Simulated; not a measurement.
# BO3: one candidate structure, part 2 of 3

Aim: relax BO3 from this start, TiAl3 (D0_22) type (I4/mmm, No. 139), and see where it ends.

DFT PBE, scalar-relativistic, plane waves, PAW. Earlier steps stand in the parts before.

### Step 4. Relaxation repeated

Input file input.yaml:

```yaml
crystal:
  lattice:
    - [-1.2483221713, 1.2483221713, 5.2744201648]
    - [1.2483221713, -1.2483221713, 5.2744201648]
    - [1.2483221713, 1.2483221713, -5.2744201648]
  atoms:
    - { symbol: B, position: [0.0, 0.0, 0.0] }
    - { symbol: O, position: [0.5, 0.5, 0.0] }
    - { symbol: O, position: [0.25, 0.75, 0.5] }
    - { symbol: O, position: [0.75, 0.25, 0.5] }
basis:
  ecutwfc: 420
kpoints:
  mp_grid: { grid: [26, 26, 26] }
hamiltonian:
  xc: pbe
scf:
  occupations: { method: gaussian, width: 0.1 }
output:
  forces: true
  stress: true
  eigenvalues: true
relax:
  adjacent_minimum: "off"
  f_tol: 0.01
  max_steps: 80
  cell: { stress_tol: 0.05 }
```

Run with:

```
> dft run input.yaml --threads 1 --pin off --max-ram 2560MiB --backend cpu --events-out ev --progress --plain --runs-dir out
```

Output:

```text
Warning: RAYON_NUM_THREADS=1 ignored (pool sized by the plan → 1); use --threads N
basis.fft_grid_basis auto: the FFT boxes are laid along the combinations [[1, 0, 1], [0, 1, 1], [0, 0, 1]] of the cell's own vectors, 2.497, 2.497 and 5.562 Å long. The dense box has 18×18×40 points. Along the cell's own vectors, as sized, it would have 40×40×40, 4.94 times as many. Of the 16 symmetry operations that the crystal satisfies within crystal.symmetry.tolerance (time reversal apart; of a slab, those that keep its plane) the dense box along the cell's own vectors carries 16, and the one as laid loses 12 of those. basis.fft_grid_basis: typed keeps the cell's own vectors: state it where this run's energies or levels are differenced outside the engine with another run's, or held beside a run that keeps those vectors.
Engine: dft, x86_64-unknown-linux-gnu
Pseudopotentials: kind: paw
Pseudopotential: B, paw, valence charge 3, recommended cutoff 420 eV (normal), B.paw
Pseudopotential: O, paw, valence charge 6, recommended cutoff 420 eV (normal), O.paw
Functional definition: PBE
  parameter kappa = 0.804
  parameter beta = 0.06672455060314922
  exchange = pbe_x(kappa = kappa, mu = beta*pi^2/3)
  correlation = pbe_c(beta = beta)
Crystal: 4 atoms, lattice volume = 32.877 Å³
Basis set: ecut = 420 eV, 617 PW (Γ), FFT grids on a1+a3, a2+a3, a3, exchange–correlation on 36×36×80 points (8 copies of the dense FFT grid, shifted against one another)
Bands: 15, of which v1, the nominal top of the filled ones, is band 11 counted from 1 (10 counted from 0)
Symmetry: 16 space group operations
Space group: I4/mmm (ITA 139), of the structure as read, at distance tolerance 3.2e-5 Å
k-points: 1330 of 17576
Non-local potential: B, projectors of the file, l = 0: 2, l = 1: 2, l = 2: 1
Non-local potential: O, projectors of the file, l = 0: 2, l = 1: 2, l = 2: 1
PAW form: soft (Blöchl's): semilocal exchange-correlation on the pseudo side does not see the compensation charge
PAW one-centre angular grid: B, 110 points (default); XC on 64 Gauss nodes
PAW one-centre angular grid: O, 110 points (default); XC on 64 Gauss nodes
Initial density: superposition of atomic densities (neutral atoms: chi_scale 0, normalization atom), corrected by the library's trained network
Initial wavefunctions: pseudopotential atomic-orbital guess
Functional: x = pbe(κ = 0.804, μ = 0.2195149727645171), c = pbe(β = 0.06672455060314922)
SCF iter   1: F=—  HF=-1847.095148 eV  |F-HF|=—  |Δ(HF+E_count)|=         —  Δρ=6.34e-3  dr2=7.79e-3  ethr=1.77e-3  ⟨swp⟩=4.5  Hψ=88710  notcnv=0
preconditioner: auto → none  [metal: Δε(μ)=0.009 eV  Ē_g=12.595 eV  σ=0.100 eV  W_gap=0.05  n_scr=4 (ndim 8)  ℏωp=29.7 eV  f_vac=0.000  D(μ)=1.33/eV (n_scr^D=12)  sad-step TF]
SCF iter   2: F=—  HF=-1847.096166 eV  |F-HF|=—  |Δ(HF+E_count)|=   1.02e-3  Δρ=3.81e-3  dr2=2.98e-3  ethr=3.71e-5  ⟨swp⟩=1.0  Hψ=30591  notcnv=0
SCF iter   3: F=—  HF=-1847.096798 eV  |F-HF|=—  |Δ(HF+E_count)|=   6.32e-4  Δρ=2.94e-4  dr2=1.54e-5  ethr=1.42e-5  ⟨swp⟩=2.3  Hψ=26921  notcnv=0
SCF iter   4: F=—  HF=-1847.096802 eV  |F-HF|=—  |Δ(HF+E_count)|=   4.21e-6  Δρ=7.65e-5  dr2=1.32e-6  ethr=7.32e-8  ⟨swp⟩=2.1  Hψ=31370  notcnv=0
SCF iter   5: F=—  HF=-1847.096803 eV  |F-HF|=—  |Δ(HF+E_count)|=   5.97e-7  Δρ=1.70e-5  dr2=1.09e-7  ethr=6.31e-9  ⟨swp⟩=2.1  Hψ=26474  notcnv=0
SCF iter   6: F=-1847.096803 eV  HF=-1847.096803 eV  |F-HF|=6.05e-10  |Δ(HF+E_count)|=   1.29e-8  Δρ=2.43e-6  dr2=1.02e-9  ethr=4.76e-10  ⟨swp⟩=5.1  Hψ=67849  notcnv=0
SCF 1 converged in 6 iterations: F = -1847.096803 eV  dr2 = 1.02e-9
relax step   1: F+E_penalty+E_count = -1847.09680291 eV  Δ(F+E_penalty+E_count) = +0.000e0 eV  max|allowed force component| = 9.758e-19 eV/Å  Δτ_max = 0.0000 Å  P = +0.068 GPa  Ω = 32.877 Å³  (6 SCF iters, dr2 threshold 1.00e-7 eV, accepted)
Crystal: 4 atoms, lattice volume = 32.954 Å³
Initial density: handed on by an earlier stage of this run
Initial wavefunctions: those handed on with the density
iter 1 solved again at ethr=7.45e-8 eV; its pass at ethr=3.10e-3 eV (dr2=1.56e-5 eV) is discarded
SCF iter   1: F=—  HF=-1847.096145 eV  |F-HF|=—  |Δ(HF+E_count)|=         —  Δρ=3.30e-4  dr2=2.09e-5  ethr=7.45e-8  ⟨swp⟩=2.2  Hψ=122156  notcnv=0
preconditioner: auto → none  [metal: Δε(μ)=0.009 eV  Ē_g=12.614 eV  σ=0.100 eV  W_gap=0.05  n_scr=4 (ndim 8)  ℏωp=29.6 eV  f_vac=0.000  D(μ)=1.33/eV (n_scr^D=12)]
SCF iter   2: F=—  HF=-1847.096137 eV  |F-HF|=—  |Δ(HF+E_count)|=   7.83e-6  Δρ=1.34e-4  dr2=2.44e-6  ethr=7.45e-8  ⟨swp⟩=2.7  Hψ=28747  notcnv=0
SCF iter   3: F=—  HF=-1847.096137 eV  |F-HF|=—  |Δ(HF+E_count)|=   2.29e-7  Δρ=2.59e-5  dr2=1.13e-7  ethr=1.16e-8  ⟨swp⟩=1.7  Hψ=28817  notcnv=0
iter 4 did not close the SCF: its close was put off for the readings that it lacked (scf_convergence_deferred on its scf_iter line)
SCF iter   4: F=-1847.096137 eV  HF=-1847.096137 eV  |F-HF|=1.95e-9  |Δ(HF+E_count)|=   2.55e-8  Δρ=6.22e-6  dr2=3.97e-9  ethr=5.39e-10  ⟨swp⟩=2.0  Hψ=24698  notcnv=0
iter 5 did not close the SCF: its close was put off for the readings that it lacked (scf_convergence_deferred on its scf_iter line)
SCF iter   5: F=-1847.096137 eV  HF=-1847.096137 eV  |F-HF|=8.16e-11  |Δ(HF+E_count)|=   2.82e-9  Δρ=7.07e-7  dr2=1.79e-10  ethr=1.89e-11  ⟨swp⟩=2.3  Hψ=30544  notcnv=0
SCF iter   6: F=-1847.096137 eV  HF=-1847.096137 eV  |F-HF|=2.27e-13  |Δ(HF+E_count)|=  3.07e-11  Δρ=9.50e-8  dr2=9.29e-13  ethr=1.00e-12  ⟨swp⟩=1.0  Hψ=58077  notcnv=0
SCF 2 converged in 6 iterations: F = -1847.096137 eV  dr2 = 9.29e-13
relax step   2: F+E_penalty+E_count = -1847.09613742 eV  Δ(F+E_penalty+E_count) = +6.655e-4 eV  max|allowed force component| = 7.047e-19 eV/Å  Δτ_max = 0.0000 Å  P = -0.005 GPa  Ω = 32.954 Å³  energy of the carried Pulay correction = -7.011e-4 eV  (6 SCF iters, dr2 threshold 1.03e-7 eV, accepted)
Step cancelled. What follows is not a result of the run: it is the report of the last solve that finished, which converged after 6 SCF iterations.
Free energy (F): -1847.096137 eV
Harris-Foulkes:  -1847.096137 eV  (|F-HF|=2.27e-13)
Internal energy: -1847.089496 eV  (E = F + TS)
E sigma→0 (E₀):  -1847.092817 eV
Entropy (-TS):   -0.006642 eV (-1.660 meV/atom)
Fermi energy:    7.507644 eV
--- Per-component energies (eV) ---
  E_band       = -42.692676
  E_kinetic    = 553.270774
  E_local      = -1046.246314  (includes V_loc(G=0)·N_el)
  E_nonlocal   = 157.581151
  E_hartree    = 355.033929
  E_xc         = -248.023655
  E_vxc        = -313.574490  (∫ρ·V_xc dr)
  E_paw        = -547.498252  (= ΣΔE_a)
  E_vpaw       = -103.798494  (= ΣTr[D̂ρ^β])
  E_aug_tail   = 0.006844  (compensation charges beyond the density's cutoff)
  E_ewald      = -1071.213973
  E_smearing   = -0.006642  (= −TS)
  E_closure    = 0.000000  (closes the sum)
  Σ components = -1847.096137   (vs F -1847.096137, Δ=0.00e0)
--- Forces (eV/Å), atoms counted from 1 ---
  atom   1  B     -0.00000000     0.00000000     0.00000000
  atom   2  O      0.00000000     0.00000000     0.00000000
  atom   3  O      0.00000000     0.00000000     0.00000000
  atom   4  O      0.00000000     0.00000000     0.00000000
  max |Σ_I F_I| component: 1.52e-18 eV/Å
--- Stress (GPa, compression-positive) ---
       -1.042558       0.000000       0.000000
        0.000000      -1.042558       0.000000
       -0.000000      -0.000000      -1.510123
  P = ⅓ Tr σ = -1.1984 GPa (-11.984 kbar)
--- Band table (eV; the first three rows and the last of 1330) ---
  k-point 0: bands = ["-16.2015", "-15.4486", "-4.7410", "-1.3979", "0.9292", "0.9292", "1.4871", "1.4871", "2.6762", "5.9905", "8.1523", "11.1051", "11.1051", "11.1346", "17.0164"]
  k-point 1: bands = ["-16.1548", "-15.4104", "-4.9211", "-1.3441", "0.7861", "0.8384", "1.4133", "1.7328", "2.7102", "6.1980", "8.1008", "10.8968", "11.0715", "11.1257", "16.6912"]
  k-point 2: bands = ["-16.0160", "-15.2955", "-5.3881", "-1.1836", "0.4180", "0.5798", "1.2027", "2.3979", "2.8103", "6.7580", "7.9542", "10.2959", "10.8944", "11.1867", "15.9288"]
  k-point 1329: bands = ["-15.9703", "-15.7174", "-4.7414", "-0.0516", "0.7041", "0.8915", "0.8915", "1.5265", "1.5265", "6.6147", "8.1613", "10.6432", "11.1051", "11.1051", "17.0270"]
End of that report.
Error: SIGTERM received: cancelled by the caller after 2 completed ionic steps
```

It took 35 s on 1 thread of Intel Xeon 6975P-C (Granite Rapids), shared host.

Time ran out before the run ended; nothing from it is used below.

### Step 5. Reference for the rattle test

Input file input.yaml:

```yaml
crystal:
  lattice:
    - [2.4966443427, 0.0, 0.0]
    - [0.0, -4.9932886854, 0.0]
    - [-1.2483221713, 1.2483221713, -5.2744201648]
  atoms:
    - { symbol: B, position: [0.0, 0.5, 0.0] }
    - { symbol: B, position: [0.0, 0.0, 0.0] }
    - { symbol: O, position: [0.5, 0.75, 0.0] }
    - { symbol: O, position: [0.5, 0.25, 0.0] }
    - { symbol: O, position: [0.25, 0.875, 0.5] }
    - { symbol: O, position: [0.25, 0.375, 0.5] }
    - { symbol: O, position: [0.75, 0.625, 0.5] }
    - { symbol: O, position: [0.75, 0.125, 0.5] }
basis:
  ecutwfc: 420
kpoints:
  mp_grid: { grid: [10, 6, 10] }
hamiltonian:
  xc: pbe
scf:
  occupations: { method: gaussian, width: 0.1 }
output:
  forces: true
  stress: true
  eigenvalues: true
```

Run with:

```
> dft run input.yaml --threads 1 --pin off --max-ram 2560MiB --backend cpu --events-out ev --progress --plain --runs-dir out
```

Output (excerpt; [...] marks lines left out):

```text
Warning: RAYON_NUM_THREADS=1 ignored (pool sized by the plan → 1); use --threads N
[...]
[... 4 set-up lines as earlier in the session ...]
[...]
Crystal: 8 atoms, lattice volume = 65.753 Å³
[...]
  atom   5  O     -0.00000000     0.00000020     0.00185310
  atom   6  O     -0.00000000     0.00000020     0.00185310
  atom   7  O      0.00000000    -0.00000020    -0.00185310
  atom   8  O      0.00000000    -0.00000020    -0.00185310
[...]
--- Stress (GPa, compression-positive) ---
        0.489669       0.000000       0.000000
        0.000000      -1.075085      -0.000150
        0.000000      -0.000150       0.203127
  P = ⅓ Tr σ = -0.1274 GPa (-1.274 kbar)
--- Band table (eV; the first three rows and the last of 172) ---
[... band rows left out ...]
[...]
```

It took 6.4 s on 1 thread of Intel Xeon 6975P-C (Granite Rapids), shared host; peak memory 0.51 GiB.

The cell is 2 times the relaxed one, so that distortions of longer period can show.

(Part 2 of 3 ends here.)
